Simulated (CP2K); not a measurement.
# CH6BFOSi (SMILES OB([SiH3])CF) at IPEA1-xTB

What is the vertical electron affinity of CH6BFOSi at IPEA1-xTB? 

Program for the calculation: CP2K 2026.2.

4 further runs of the same task are left out: 1 that didn't finish, 3 set aside as unsound or not needed.

## Step 1: The structure to begin with

CH6BFOSi: 11 atoms, total charge 0, spin state singlet. As SMILES, `OB([SiH3])CF`. The coordinates come from a GFN2-xTB relaxation. This is one conformer, not always the lowest.

Bond lengths: O1–B2 1.336 Å, B2–Si3 1.984 Å, B2–C4 1.601 Å, C4–F5 1.388 Å, O1–H6 0.958 Å, Si3–H7 1.477 Å, Si3–H8 1.460 Å, Si3–H9 1.474 Å, C4–H10 1.096 Å, C4–H11 1.097 Å. Some angles: O1–B2–Si3 124.4°, O1–B2–C4 113.0°, Si3–B2–C4 122.7°, B2–C4–F5 113.2°, B2–O1–H6 118.8°, B2–Si3–H7 110.6°, B2–Si3–H8 116.6°, B2–Si3–H9 110.8°, B2–C4–H10 111.9°, B2–C4–H11 112.3°.

## Step 2: A single-point energy at IPEA1-xTB

molecule.pdb

```
HETATM    1 O    MOL A   1      -1.755   0.527   0.138  1.00  0.00           O
HETATM    2 B    MOL A   1      -0.500   0.069   0.131  1.00  0.00           B
HETATM    3 Si   MOL A   1       0.918   0.708  -1.100  1.00  0.00          SI
HETATM    4 C    MOL A   1      -0.246  -1.074   1.223  1.00  0.00           C
HETATM    5 F    MOL A   1       1.069  -1.518   1.255  1.00  0.00           F
HETATM    6 H    MOL A   1      -1.999   1.213  -0.485  1.00  0.00           H
HETATM    7 H    MOL A   1       0.967   2.184  -1.113  1.00  0.00           H
HETATM    8 H    MOL A   1       2.275   0.241  -0.831  1.00  0.00           H
HETATM    9 H    MOL A   1       0.603   0.347  -2.494  1.00  0.00           H
HETATM   10 H    MOL A   1      -0.859  -1.963   1.035  1.00  0.00           H
HETATM   11 H    MOL A   1      -0.473  -0.734   2.241  1.00  0.00           H
END
```

gas.inp

```
&GLOBAL
 PROJECT gas
 RUN_TYPE ENERGY
 PRINT_LEVEL MEDIUM
&END GLOBAL

&FORCE_EVAL
 METHOD QS
 &DFT
  CHARGE 0
  MULTIPLICITY 1
  ! Quickstep
  &QS
   METHOD XTB
   EPS_DEFAULT 1.0E-10
   &XTB
    GFN_TYPE TBLITE
    &TBLITE
     METHOD IPEA1
    &END TBLITE
    CHECK_ATOMIC_CHARGES F
   &END XTB
  &END QS
  ! no periodic images
  &POISSON
   PERIODIC NONE
   POISSON_SOLVER ANALYTIC
  &END POISSON
  &SCF
   SCF_GUESS ATOMIC
   EPS_SCF 1.0E-07
   MAX_SCF 150
   ADDED_MOS 8
   &DIAGONALIZATION
    ALGORITHM STANDARD
   &END DIAGONALIZATION
   &MIXING
    METHOD DIRECT_P_MIXING
    ALPHA 0.4
   &END MIXING
  &END SCF
  ! extra output
  &PRINT
   &MOMENTS
    PERIODIC F
    REFERENCE COM
    MAX_MOMENT 1
   &END MOMENTS
   &MO ON
    ENERGIES T
    OCCUPATION_NUMBERS T
    NDIGITS 6
    &EACH
     QS_SCF 0
    &END EACH
    ADD_LAST NUMERIC
   &END MO
   &HIRSHFELD OFF
   &END HIRSHFELD
  &END PRINT
 &END DFT
 &SUBSYS
  ! box in angstrom
  &CELL
   ABC [angstrom] 20.3 20.1 20.7
   PERIODIC NONE
  &END CELL
  &TOPOLOGY
   COORD_FILE_NAME molecule.pdb
   COORD_FILE_FORMAT PDB
   CONN_FILE_FORMAT OFF
   &CENTER_COORDINATES
   &END CENTER_COORDINATES
  &END TOPOLOGY
 &END SUBSYS
&END FORCE_EVAL
```

Command:

```sh
$ OMP_NUM_THREADS=1 cp2k.psmp -i gas.inp > gas.out 2>&1
```

Standard output, cut to the lines that bear on the results:

```text
CP2K| version string:                                       CP2K version 2026.2
[...]
 GLOBAL| Method name                                                        CP2K
[...]
 GLOBAL| Run type                                                         ENERGY
[...]
                             - Atoms:                                         11
[...]
                             - Spherical basis functions:                     41
[...]
 Number of electrons:                                                         30
[...]
  *** SCF run converged in    16 steps ***
[...]
  Fermi energy:                                                -0.32920631343632
[...]
 TB_DIPOLE| Moment [Debye]         -2.34124485       0.95725139      -0.19659349
 TB_DIPOLE| Derivative [a.u.]       0.00000000       0.00000000       0.00000000
[...]
 ENERGY| Total FORCE_EVAL ( QS ) energy [hartree]            -19.452730935738995
[...]
```

Run time: 0.24 s. Hardware: 1 thread of Arm Neoverse V2, shared host.

## Step 3: The doublet anion at the same level

molecule.pdb is that of step 2.

qs.inp

```
&GLOBAL
 PROJECT_NAME qs
 RUN_TYPE ENERGY
 PRINT_LEVEL MEDIUM
&END GLOBAL

&FORCE_EVAL
 METHOD Quickstep
 &DFT
  CHARGE -1
  MULTIPLICITY 2
  UKS T
  &QS
   METHOD XTB
   EPS_DEFAULT 1.0E-10
   &XTB
    GFN_TYPE TBLITE
    &TBLITE
     METHOD IPEA1
    &END TBLITE
    CHECK_ATOMIC_CHARGES F
   &END XTB
  &END QS
  &POISSON
   PERIODIC NONE
   POISSON_SOLVER ANALYTIC
  &END POISSON
  &SCF
   SCF_GUESS ATOMIC
   EPS_SCF 1.0E-07
   MAX_SCF 150
   ADDED_MOS 2
   &DIAGONALIZATION
    ALGORITHM STANDARD
   &END DIAGONALIZATION
   &MIXING
    METHOD DIRECT_P_MIXING
    ALPHA 0.4
   &END MIXING
  &END SCF
  &PRINT
   &MOMENTS
    PERIODIC F
    REFERENCE COM
    MAX_MOMENT 1
   &END MOMENTS
   &MO ON
    ENERGIES T
    OCCUPATION_NUMBERS T
    NDIGITS 6
    &EACH
     QS_SCF 0
    &END EACH
    ADD_LAST NUMERIC
   &END MO
   &HIRSHFELD OFF
   &END HIRSHFELD
  &END PRINT
 &END DFT
 &SUBSYS
  &CELL
   ABC 20.3 20.1 20.7
   PERIODIC NONE
  &END CELL
  &TOPOLOGY
   COORD_FILE_NAME molecule.pdb
   COORD_FILE_FORMAT PDB
   CONN_FILE_FORMAT OFF
   &CENTER_COORDINATES
   &END CENTER_COORDINATES
  &END TOPOLOGY
 &END SUBSYS
&END FORCE_EVAL
```

Command:

```sh
$ OMP_NUM_THREADS=1 cp2k.psmp qs.inp > qs.out
```

Standard output, cut to the lines that bear on the results:

```text
CP2K| version string:                                       CP2K version 2026.2
[...]
 GLOBAL| Method name                                                        CP2K
[...]
 GLOBAL| Run type                                                         ENERGY
[...]
                             - Atoms:                                         11
[...]
                             - Spherical basis functions:                     41
[...]
 Number of electrons:                                                         16
[...]
  *** SCF run converged in    29 steps ***
[...]
  Fermi energy:                                                -0.11851814501341
[...]
 TB_DIPOLE| Moment [Debye]         -2.79292563      -1.34057084       2.53017212
 TB_DIPOLE| Derivative [a.u.]       0.00000000       0.00000000       0.00000000
[...]
 ENERGY| Total FORCE_EVAL ( QS ) energy [hartree]            -19.660282760364233
[...]
```

It took 0.28 s on 1 thread of Arm Neoverse V2, shared host.

## Step 4: Results

At IPEA1-xTB:

| quantity | value |
| --- | --- |
| singlet CH6BFOSi: total energy | -19.45273 Eh |
| singlet CH6BFOSi: dipole moment (from atomic charges alone) | 2.54 D |
| singlet CH6BFOSi: HOMO energy | -12.06 eV |
| singlet CH6BFOSi: LUMO energy | -8.06 eV |
| singlet CH6BFOSi: HOMO–LUMO gap | 4.00 eV |
| doublet anion: total energy | -19.66028 Eh |
| doublet anion: HOMO energy (highest over α and β) | -3.39 eV |
| doublet anion: LUMO energy (lowest over α and β) | -3.06 eV |
| vertical electron affinity (to the doublet anion) | 5.648 eV |

What this shows: At fixed nuclei the extra electron is bound by 5.65 eV (545 kJ/mol). No empirical shift is applied, and without it xTB methods put this difference several eV too high. The dipole (singlet CH6BFOSi) comes from point charges on the atoms alone, without atomic dipoles, so it is partial.
